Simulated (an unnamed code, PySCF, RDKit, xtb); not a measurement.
# C2H8BMgS+: a search for the lowest isomer

Task: start from the formula C2H8BMgS+ (charge +1), draw up candidate structures, narrow them down in stages, and characterise the one that lies lowest at 400 K.

Plan: many cheap relaxations first (GFN2-xTB), then density-functional screening, relaxation at PBE0-D3(BJ)/def2-SVP, vibrations and a final energy. The numbers are computed, not measured.

4 further runs of the same task are left out: 4 set aside as unsound or not needed.

### Step 1. Drawing up candidates

A program enumerates the bonding patterns with one Lewis structure each (two rings at most, one unusual centre or charged pair), with their diastereomers. O–O, O–halogen and N–halogen bonds and N–N–N chains are not drawn. That gives 57 candidates.

c035 C[BH][Mg][CH2][SH2+]; c042 BC[C@H]([MgH])[SH2+]; c070 [CH3][Mg][BH]C[SH2+]; c086 C[B](C)[Mg][SH2+]; c088 B[S@+](C)[Mg][CH3]; c104 C[BH][Mg][SH+]C; c134 B[C@H]([SH2+])[Mg][CH3]; c149 BC[SH+][CH2][MgH]; c176 B[S@+](C)[CH2][MgH]; c191 [CH3][Mg][BH][SH+]C; c195 C[SH+]C[BH][MgH]; c199 BC[CH2][Mg][SH2+]; c271 C[SH+][B](C)[MgH]; c286 B[S@+]([MgH])CC; c315 CB[CH2][Mg][SH2+]; c326 B[SH+][C@H](C)[MgH]; c347 C[C@H]([SH2+])[BH][MgH]; c358 B[CH2][Mg][SH+]C; c373 B[SH+][CH2][Mg][CH3]; c375 [MgH][BH]CC[SH2+]; c376 C[C@H]([MgH])B[SH2+]; c382 B[C@H]([SH2+])[CH2][MgH]; c412 CC[B]([MgH])[SH2+]; c434 B[C@](C)([MgH])[SH2+]; c448 [MgH][CH2]BC[SH2+]; c463 C[CH2][Mg][BH][SH2+]; c464 CB[S@+](C)[MgH]; c471 CB[SH+][CH2][MgH]; c487 B[C@H](C)[SH+][MgH]; c501 [BH2][Mg][SH+]CC; c520 [BH2][Mg][CH2][SH+]C; c532 C[SH+]B[CH2][MgH]; c545 C[B]([MgH])C[SH2+]; c546 [BH2][Mg][C@H](C)[SH2+]; c557 B[CH2][Mg][CH2][SH2+]; c560 CB[C@H]([MgH])[SH2+]; c578 BC[SH+][Mg][CH3]; c580 CC[BH][Mg][SH2+]; c582 [BH2][Mg][CH2]C[SH2+]; c622 CBC[SH+][MgH]; and 17 more.

Candidates are built by distance geometry, with a force field where one applies, in up to four conformers (letters a to d). 1 start with atoms placed at random is added, to find patterns that the rules miss.

### Step 2. First filter: tight binding

All 102 starts are relaxed the same way. One of them, c991b (enumerated, embedded by distance geometry and UFF), in full:

File start.xyz:

```xyz
13
c991b
C     -0.645105    -0.818851     1.014625
C      0.074825     1.694638     0.069508
B      0.427129     0.117894     0.276744
Mg     0.152925     2.104903    -2.016622
S      2.046565    -0.459613    -0.238835
H     -0.851242    -0.410766     2.042170
H     -1.554801    -0.809790     0.418277
H     -0.197350    -1.842501     1.079601
H      2.179815    -0.438309    -1.617058
H      3.075157     0.062822     0.428018
H      0.797316     2.302653     0.613647
H     -0.933013     1.951461     0.474991
H      0.229588     2.458411    -3.783282
```

The run is started by

```bash
xtb start.xyz --gfn 2 --opt --chrg 1
```

The log of the run (excerpt; [...] marks lines left out):

```text
* xtb version 6.7.1
[...]
          :  # basis functions                  40          :
[...]
          :  # electrons                        26          :
[...]
          :  Hamiltonian                  GFN2-xTB          :
[...]
          :  net charge                          1          :
          :  unpaired electrons                  0          :
[...]
   *** convergence criteria satisfied after 18 iterations ***
[...]
   *** GEOMETRY OPTIMIZATION CONVERGED AFTER 79 ITERATIONS ***
[...]
   *** convergence criteria satisfied after 3 iterations ***
[...]
         ::                     SUMMARY                     ::
         :::::::::::::::::::::::::::::::::::::::::::::::::::::
         :: total energy             -12.944682973980 Eh    ::
         :: gradient norm              0.000808196336 Eh/a0 ::
         :: HOMO-LUMO gap              3.785272151884 eV    ::
         ::.................................................::
         :: SCC energy               -13.094302822834 Eh    ::
         :: -> isotropic ES            0.128851719835 Eh    ::
         :: -> anisotropic ES         -0.001926826132 Eh    ::
         :: -> anisotropic XC          0.003452746922 Eh    ::
         :: -> dispersion             -0.007111124460 Eh    ::
         :: repulsion energy           0.149619848854 Eh    ::
         :: add. restraining           0.000000000000 Eh    ::
         :: total charge               1.000000000000 e     ::
         :::::::::::::::::::::::::::::::::::::::::::::::::::::
[...]
        13        2.0000           -0.5265805             -14.3290 (HOMO)
        14                         -0.3874744             -10.5437 (LUMO)
[...]
          | TOTAL ENERGY              -12.944682973980 Eh   |
          | GRADIENT NORM               0.000808196336 Eh/α |
          | HOMO-LUMO GAP               3.785272151884 eV   |
           -------------------------------------------------
[...]
```

### Step 3. Distinct minima at GFN2-xTB

102 of the 102 relaxations converged; 12 ended on a minimum already found. 90 distinct structures remain, the lowest 22 here:

```tsv
label	start	SMILES after	spin	energy (kcal/mol)	note
c286a	drawn	B[S@+]([MgH])CC	singlet	0.0	
c286b	drawn	B[S@+]([MgH])CC	singlet	0.4	
c974b	drawn	[CH3][B]1([CH3])[MgH][SH]1 ‡	singlet	2.6	bonds changed
c974a	drawn	[CH3][B]1([CH3])[MgH][SH]1 ‡	singlet	2.6	bonds changed
c784a	drawn	[CH3][CH2][BH]1[MgH][SH]1 ‡	singlet	4.1	bonds changed
c784b	drawn	[CH3][CH2][BH]1[MgH][SH]1 ‡	singlet	4.2	bonds changed
c464a	drawn	[CH3][BH]1[MgH][S]1[CH3] ‡	singlet	5.9	bonds changed
c326a	drawn	[CH3][CH]12[MgH][BH2]1[SH]2 ‡	singlet	17.4	bonds changed
c487a	drawn	[CH3][CH]1[BH]2[H][MgH][SH]21 ‡	singlet	17.6	bonds changed
c919a	drawn	[CH3][S]12[CH2][BH2]1[MgH]2 ‡	singlet	18.5	bonds changed
c176a	drawn	[CH3][S]1[BH2]2[MgH][CH2]21 ‡	singlet	20.1	bonds changed
c622a	drawn	[CH2]1[SH][MgH]2[CH3][BH]12 ‡	singlet	20.2	bonds changed
c622b	drawn	[CH3][BH]1[CH2][SH][MgH]1 ‡	singlet	21.3	bonds changed
c769b	drawn	[BH2]1[CH2][CH2][SH][MgH]1 ‡	singlet	21.4	bonds changed
c785b	drawn	[BH2][SH][MgH]1[CH2][CH2]1 ‡	singlet	21.9	bonds changed
c785a	drawn	[BH2][SH][MgH][CH2][CH2] ‡	singlet	22.3	bonds changed
c817b	drawn	CB[SH+][Mg][CH3]	singlet	22.9	
c471a	drawn	[CH3]1[MgH]2[CH2]3[SH][BH]132 ‡	singlet	23.0	bonds changed
c685a	drawn	B[SH+][Mg][CH2]C	singlet	23.6	
c487b	drawn	[CH3][CH]12[BH2][SH]1[MgH]2 ‡	singlet	24.1	bonds changed
c769a	drawn	BCC[SH+][MgH]	singlet	25.0	
c326b	drawn	[H]1[CH2]2[CH]3[BH2][SH]3[MgH]12 ‡	singlet	25.1	bonds changed
```

‡ marks the bonded skeleton alone, with all bonds drawn single: no Lewis structure was assigned that passes a check against the bond lengths.

### Step 4. Single points on the low minima

A choice of the minima (the low ones first, few conformers of a pattern, up to a cap) and the lowest that fell apart get a single point at r2SCAN-D4/def2-SVP on the tight-binding geometry, and one at HF/STO-3G for comparison. The lowest singlets are also tried as triplets at the same geometry (label ending in t). Within 40 kcal/mol but not screened, among others: c817b, c471a, c685a, c487b, c769a, c326b, c817a, c088a, c919b, c382b and 8 more. The first, c286a:

File input.yaml:

```yaml
crystal:
  periodic: [false, false, false]
  atoms:
    - {symbol: C, position_ang: [-0.249896, -1.252556, 0.320005]}
    - {symbol: C, position_ang: [-1.100204, -0.662404, 1.428784]}
    - {symbol: B, position_ang: [2.100728, -0.582455, -1.252187]}
    - {symbol: Mg, position_ang: [-0.200826, 1.923576, 0.779242]}
    - {symbol: S, position_ang: [0.636810, 0.088154, -0.585871]}
    - {symbol: H, position_ang: [2.309157, -1.719762, -1.121338]}
    - {symbol: H, position_ang: [2.789741, 0.157542, -1.829992]}
    - {symbol: H, position_ang: [-0.575046, 3.341273, 1.279057]}
    - {symbol: H, position_ang: [-0.874205, -1.772368, -0.410998]}
    - {symbol: H, position_ang: [0.496898, -1.941562, 0.718437]}
    - {symbol: H, position_ang: [-0.467248, -0.154860, 2.181157]}
    - {symbol: H, position_ang: [-1.856442, 0.029681, 1.014659]}
    - {symbol: H, position_ang: [-1.636712, -1.463624, 1.940154]}
basis:
  gaussian:
    orbitals: def2-SVP
total_charge: 1
hamiltonian:
  xc: r2scan
  dispersion: d4
scf:
  lower_state_search: "off"
```

The run is started by

```bash
dft run input.yaml --threads 2 --pin off --max-ram 4350MiB --events-out events.jsonl --progress --plain --runs-dir runs
```

The log of the run (excerpt; [...] marks lines left out):

```text
Warning: RAYON_NUM_THREADS=2 ignored (pool sized by the plan → 2); use --threads N
Functional definition: r2SCAN
  name "r2SCAN"
[...]
1318 factors; their error is unknown
[...]
mean field -19143.14284005 eV, -703.4975236835 hartree, gradient 9.8e-6 eV, S^2 0.000000; 0 other end points of the search recorded, 0 dependent functions left out
reference -19143.14285641 eV, -703.4975242848 hartree; 26, 26 occupied and 92, 92 virtual orbitals, 1318 factors
Total energy: -19143.20808893 eV, -703.4999215357 hartree
Checks for a lower state left out: stability, starts, cluster_reference, orbital_swaps, neighbouring_geometries, increment
```

Wall time 2.2 s (2 threads of Arm Neoverse V2, shared host).

Relative energies in kcal/mol, each column from its lowest structure that stays in one piece:

```tsv
label	SMILES	spin	GFN2-xTB	HF/STO-3G	r2SCAN-D4/def2-SVP
c974a	[CH3][B]1([CH3])[MgH][SH]1 ‡	singlet	2.6	0.0	0.0
c974b	[CH3][B]1([CH3])[MgH][SH]1 ‡	singlet	2.6	0.9	0.6
c784a	[CH3][CH2][BH]1[MgH][SH]1 ‡	singlet	4.1	11.7	16.2
c464a	[CH3][BH]1[MgH][S]1[CH3] ‡	singlet	5.9	9.6	16.3
c784b	[CH3][CH2][BH]1[MgH][SH]1 ‡	singlet	4.2	15.3	17.7
c286a	B[S@+]([MgH])CC	singlet	0.0	0.0	20.0
c286b	B[S@+]([MgH])CC	singlet	0.4	1.5	20.5
c622a	[CH2]1[SH][MgH]2[CH3][BH]12 ‡	singlet	20.2	23.0	23.2
c622b	[CH3][BH]1[CH2][SH][MgH]1 ‡	singlet	21.3	24.5	23.5
c314	[CH4].[MgH][CH2][B][SH] ‡	singlet	37.5	50.1	26.5
c176a	[CH3][S]1[BH2]2[MgH][CH2]21 ‡	singlet	20.1	22.6	27.9
c919a	[CH3][S]12[CH2][BH2]1[MgH]2 ‡	singlet	18.5	26.7	28.2
c326a	[CH3][CH]12[MgH][BH2]1[SH]2 ‡	singlet	17.4	30.5	30.7
c785a	[BH2][SH][MgH][CH2][CH2] ‡	singlet	22.3	41.1	35.6
c785b	[BH2][SH][MgH]1[CH2][CH2]1 ‡	singlet	21.9	39.7	35.9
c487a	[CH3][CH]1[BH]2[H][MgH][SH]21 ‡	singlet	17.6	37.9	38.9
c769b	[BH2]1[CH2][CH2][SH][MgH]1 ‡	singlet	21.4	38.6	45.3
c974at	[CH3][B]1([CH3])[MgH][SH]1 ‡	triplet	–	–	104.1
c784at	[CH3][CH2][BH]1[MgH][SH]1 ‡	triplet	–	–	104.4
```

‡ marks the bonded skeleton alone, with all bonds drawn single: no Lewis structure was assigned that passes a check against the bond lengths.

Measured from c974a, GFN2-xTB misplaces c769b by 27 kcal/mol against r2SCAN-D4/def2-SVP, so minima dropped on its energies alone could hide the lowest isomer.

### Step 5. Relaxing the best candidates

6 candidates are relaxed at PBE0-D3(BJ)/def2-SVP (chosen among the lowest in one piece). The first, c974a:

File input.yaml:

```yaml
crystal:
  periodic: [false, false, false]
  atoms:
    - {symbol: C, position_ang: [-1.321840, 2.109600, 1.631276]}
    - {symbol: C, position_ang: [0.261957, 1.663867, -0.569332]}
    - {symbol: B, position_ang: [-0.211879, 1.282816, 0.878080]}
    - {symbol: Mg, position_ang: [-1.924642, -0.262737, 0.593288]}
    - {symbol: S, position_ang: [0.336163, -0.230635, 1.679396]}
    - {symbol: H, position_ang: [-2.111776, 2.475627, 0.951426]}
    - {symbol: H, position_ang: [-0.891037, 3.017739, 2.064614]}
    - {symbol: H, position_ang: [-1.784061, 1.572302, 2.479411]}
    - {symbol: H, position_ang: [1.178486, 1.170032, -0.899304]}
    - {symbol: H, position_ang: [0.419331, 2.737959, -0.686515]}
    - {symbol: H, position_ang: [-0.532462, 1.407839, -1.298337]}
    - {symbol: H, position_ang: [1.225196, -0.659172, 0.774330]}
    - {symbol: H, position_ang: [-3.280948, -0.710256, 0.022102]}
basis:
  gaussian:
    orbitals: def2-SVP
total_charge: 1
hamiltonian:
  xc: pbe0
  dispersion: d3bj
scf:
  lower_state_search: "off"
relax:
  f_tol: 0.003
```

The run is started by

```bash
dft run input.yaml --threads 2 --pin off --max-ram 4350MiB --events-out events.jsonl --progress --plain --runs-dir runs
```

The log of the run:

```text
Warning: RAYON_NUM_THREADS=2 ignored (pool sized by the plan → 2); use --threads N
The last accepted step is kept in runs//last_step.txt (removed where the run ends without a failure and the disk answers)
Functional definition: PBE0
  name "PBE0"
  parameter a = 0.25
  parameter kappa = 0.804
  parameter beta = 0.06672455060314922
  exchange = (1 - a)*pbe_x(kappa = kappa, mu = beta*pi^2/3) + a*exact_x
  correlation = pbe_c(beta = beta)
these checks for a lower state are left out or cut short: stability, starts, cluster_reference, orbital_swaps, neighbouring_geometries, increment
1253 factors; integrals over basis functions are off by at most 3.9e-4 eV
mean field evaluation 1: about -19123.6271 eV, gradient 7.2e1 eV
mean field evaluation 2: about -19116.2624 eV, gradient 8.5e1 eV
mean field evaluation 4: about -19136.8363 eV, gradient 4.9e0 eV
mean field evaluation 8: about -19136.9644 eV, gradient 6.9e-2 eV
mean field evaluation 16: about -19136.9645 eV, gradient 2.0e-5 eV
mean field -19136.96445885 eV, -703.2704723622 hartree, gradient 6.4e-6 eV, S^2 0.000000; 0 other end points of the search recorded, 0 dependent functions left out
the calculation of the forces begins
reference -19136.96449652 eV, -703.2704737467 hartree; 26, 26 occupied and 92, 92 virtual orbitals, 1253 factors
relax step   1: F+E_penalty+E_count = -19137.26671008 eV  Δ(F+E_penalty+E_count) = +0.000e0 eV  max|allowed force component| = 1.917e0 eV/Å  Δτ_max = 0.0000 Å  (15 SCF iters, accepted)
these checks for a lower state are left out or cut short: stability, starts, cluster_reference, orbital_swaps, neighbouring_geometries, increment
1253 factors; integrals over basis functions are off by at most 4.1e-4 eV
mean field -19137.21701580 eV, -703.2797536591 hartree, gradient 4.5e-6 eV, S^2 0.000000; 0 other end points of the search recorded, 0 dependent functions left out
the calculation of the forces begins
reference -19137.21705451 eV, -703.2797550815 hartree; 26, 26 occupied and 92, 92 virtual orbitals, 1253 factors
relax step   2: F+E_penalty+E_count = -19137.51826963 eV  Δ(F+E_penalty+E_count) = -2.516e-1 eV  max|allowed force component| = 7.675e-1 eV/Å  Δτ_max = 0.1949 Å  (18 SCF iters, accepted)
these checks for a lower state are left out or cut short: stability, starts, cluster_reference, orbital_swaps, neighbouring_geometries, increment
1253 factors; integrals over basis functions are off by at most 4.2e-4 eV
mean field evaluation 32: about -19137.3415 eV, gradient 3.7e-6 eV
mean field -19137.34154130 eV, -703.2843298867 hartree, gradient 3.7e-6 eV, S^2 0.000000; 0 other end points of the search recorded, 0 dependent functions left out
the calculation of the forces begins
reference -19137.34158047 eV, -703.2843313263 hartree; 26, 26 occupied and 92, 92 virtual orbitals, 1253 factors
relax step   3: F+E_penalty+E_count = -19137.63841521 eV  Δ(F+E_penalty+E_count) = -1.201e-1 eV  max|allowed force component| = 4.835e-1 eV/Å  Δτ_max = 0.1890 Å  (19 SCF iters, accepted)
[... from here on, the SCF cycles and remarks between the steps are left out ...]
relax step   4: F+E_penalty+E_count = -19137.69884745 eV  Δ(F+E_penalty+E_count) = -6.043e-2 eV  max|allowed force component| = 3.119e-1 eV/Å  Δτ_max = 0.1919 Å  (19 SCF iters, accepted)
relax step   5: F+E_penalty+E_count = -19137.74396078 eV  Δ(F+E_penalty+E_count) = -4.511e-2 eV  max|allowed force component| = 1.785e-1 eV/Å  Δτ_max = 0.1934 Å  (19 SCF iters, accepted)
relax step   6: F+E_penalty+E_count = -19137.77767667 eV  Δ(F+E_penalty+E_count) = -3.372e-2 eV  max|allowed force component| = 2.422e-1 eV/Å  Δτ_max = 0.1926 Å  (19 SCF iters, accepted)
relax step   7: F+E_penalty+E_count = -19137.80871751 eV  Δ(F+E_penalty+E_count) = -3.104e-2 eV  max|allowed force component| = 2.725e-1 eV/Å  Δτ_max = 0.1948 Å  (19 SCF iters, accepted)
relax step   8: F+E_penalty+E_count = -19137.82860201 eV  Δ(F+E_penalty+E_count) = -1.988e-2 eV  max|allowed force component| = 1.918e-1 eV/Å  Δτ_max = 0.1959 Å  (19 SCF iters, accepted)
relax step   9: F+E_penalty+E_count = -19137.84202268 eV  Δ(F+E_penalty+E_count) = -1.342e-2 eV  max|allowed force component| = 1.214e-1 eV/Å  Δτ_max = 0.1951 Å  (19 SCF iters, accepted)
relax step  10: F+E_penalty+E_count = -19137.85104279 eV  Δ(F+E_penalty+E_count) = -9.020e-3 eV  max|allowed force component| = 7.221e-2 eV/Å  Δτ_max = 0.1948 Å  (19 SCF iters, accepted)
relax step  11: F+E_penalty+E_count = -19137.85574737 eV  Δ(F+E_penalty+E_count) = -4.705e-3 eV  max|allowed force component| = 1.166e-1 eV/Å  Δτ_max = 0.1963 Å  (19 SCF iters, accepted)
relax step  12: F+E_penalty+E_count = -19137.85937541 eV  Δ(F+E_penalty+E_count) = -3.628e-3 eV  max|allowed force component| = 1.277e-1 eV/Å  Δτ_max = 0.1453 Å  (19 SCF iters, accepted)
relax step  13: F+E_penalty+E_count = -19137.86057667 eV  Δ(F+E_penalty+E_count) = -1.201e-3 eV  max|allowed force component| = 5.534e-2 eV/Å  Δτ_max = 0.0307 Å  (19 SCF iters, accepted)
relax step  14: F+E_penalty+E_count = -19137.86142599 eV  Δ(F+E_penalty+E_count) = -8.493e-4 eV  max|allowed force component| = 2.546e-2 eV/Å  Δτ_max = 0.0427 Å  (19 SCF iters, accepted)
relax step  15: F+E_penalty+E_count = -19137.86171182 eV  Δ(F+E_penalty+E_count) = -2.858e-4 eV  max|allowed force component| = 2.987e-2 eV/Å  Δτ_max = 0.0359 Å  (18 SCF iters, accepted)
relax step  16: F+E_penalty+E_count = -19137.86233070 eV  Δ(F+E_penalty+E_count) = -6.189e-4 eV  max|allowed force component| = 1.079e-2 eV/Å  Δτ_max = 0.0521 Å  (18 SCF iters, accepted)
relax step  17: F+E_penalty+E_count = -19137.86246067 eV  Δ(F+E_penalty+E_count) = -1.300e-4 eV  max|allowed force component| = 5.989e-2 eV/Å  Δτ_max = 0.0613 Å  (18 SCF iters, accepted)
relax step  18: F+E_penalty+E_count = -19137.86267073 eV  Δ(F+E_penalty+E_count) = -2.101e-4 eV  max|allowed force component| = 1.768e-2 eV/Å  Δτ_max = 0.0136 Å  (13 SCF iters, accepted)
relax step  19: F+E_penalty+E_count = -19137.86273017 eV  Δ(F+E_penalty+E_count) = -5.944e-5 eV  max|allowed force component| = 6.824e-3 eV/Å  Δτ_max = 0.0105 Å  (13 SCF iters, accepted)
relax step  20: F+E_penalty+E_count = -19137.86266663 eV  Δ(F+E_penalty+E_count) = +6.354e-5 eV  max|allowed force component| = 3.255e-2 eV/Å  Δτ_max = 0.0187 Å  (13 SCF iters, rejected (line search))
relax step  21: F+E_penalty+E_count = -19137.86275158 eV  Δ(F+E_penalty+E_count) = -2.140e-5 eV  max|allowed force component| = 2.094e-3 eV/Å  Δτ_max = 0.0091 Å  (13 SCF iters, accepted)
these checks for a lower state are left out or cut short: stability, starts, cluster_reference, orbital_swaps, neighbouring_geometries, increment
1253 factors; integrals over basis functions are off by at most 5.4e-4 eV
mean field evaluation 160: about -19137.5977 eV, gradient 2.0e-6 eV
mean field -19137.59769531 eV, -703.2937433732 hartree, gradient 2.0e-6 eV, S^2 0.000000; 0 other end points of the search recorded, 0 dependent functions left out
the calculation of the forces begins
reference -19137.59773693 eV, -703.2937449024 hartree; 26, 26 occupied and 92, 92 virtual orbitals, 1253 factors
relax step  22: F+E_penalty+E_count = -19137.86275684 eV  Δ(F+E_penalty+E_count) = -5.269e-6 eV  max|allowed force component| = 2.291e-3 eV/Å  Δτ_max = 0.0087 Å  (13 SCF iters, accepted)
Total energy: -19137.86279846 eV, -703.3034857340 hartree
Atom 0 at    -1.297980     2.390654     1.422822 Å, force     0.001102     0.001534     0.000465 eV/Å
Atom 1 at     0.649052     1.972648    -0.508845 Å, force    -0.000253     0.000623    -0.000299 eV/Å
Atom 2 at    -0.271265     1.523472     0.649898 Å, force    -0.001067    -0.002189    -0.002291 eV/Å
Atom 3 at    -2.361093    -1.387831     1.099818 Å, force    -0.000373    -0.000874     0.000363 eV/Å
Atom 4 at    -0.132072    -0.260134     1.257799 Å, force    -0.000999     0.001630     0.001515 eV/Å
Atom 5 at    -1.842013     3.055470     0.731701 Å, force     0.000309    -0.000378     0.000753 eV/Å
Atom 6 at    -0.706078     3.072336     2.064684 Å, force    -0.001035    -0.000165    -0.000035 eV/Å
Atom 7 at    -2.017526     1.881505     2.080844 Å, force     0.000297    -0.000125     0.000148 eV/Å
Atom 8 at     1.597775     1.426132    -0.607115 Å, force    -0.000013    -0.000051     0.000165 eV/Å
Atom 9 at     0.853964     3.052915    -0.461841 Å, force     0.000008    -0.000169     0.000041 eV/Å
Atom 10 at     0.086420     1.812838    -1.450301 Å, force     0.000647     0.000077     0.000404 eV/Å
Atom 11 at     0.659535    -0.852589     0.331801 Å, force     0.000922    -0.000515    -0.000951 eV/Å
Atom 12 at    -3.856231    -2.112436     1.009169 Å, force     0.000456     0.000602    -0.000276 eV/Å
Dipole moment:    -0.065945    -0.419865    -0.110037 e Å
Checks for a lower state left out: stability, starts, cluster_reference, orbital_swaps, neighbouring_geometries, increment
```

Run time: 51 s. Hardware: 2 threads of Arm Neoverse V2, shared host.

Energy change by step (eV): 0.0000, -0.2516, -0.3717, -0.4321, -0.4773, -0.5110, -0.5420, -0.5619, -0.5753, -0.5843, -0.5890, -0.5927, -0.5939, -0.5947, -0.5950, -0.5956, -0.5958, -0.5960, -0.5960, -0.5960, -0.5960, -0.5960.

After the run. Bond lengths: C1–B3 1.550 Å, C2–B3 1.546 Å, B3–S5 1.889 Å, Mg4–S5 2.503 Å, C1–H6 1.103 Å, C1–H7 1.108 Å, C1–H8 1.100 Å, C2–H9 1.099 Å, C2–H10 1.101 Å, C2–H11 1.108 Å, S5–H12 1.355 Å, Mg4–H13 1.664 Å. Some angles: C1–B3–C2 127.2°, C1–B3–S5 114.6°, C2–B3–S5 118.1°, B3–S5–Mg4 109.8°, B3–C1–H6 110.6°, B3–C1–H7 106.2°, B3–C1–H8 118.2°, B3–C2–H9 115.9°, B3–C2–H10 111.3°, B3–C2–H11 107.0°.

(Continued in part 2 of 3.)
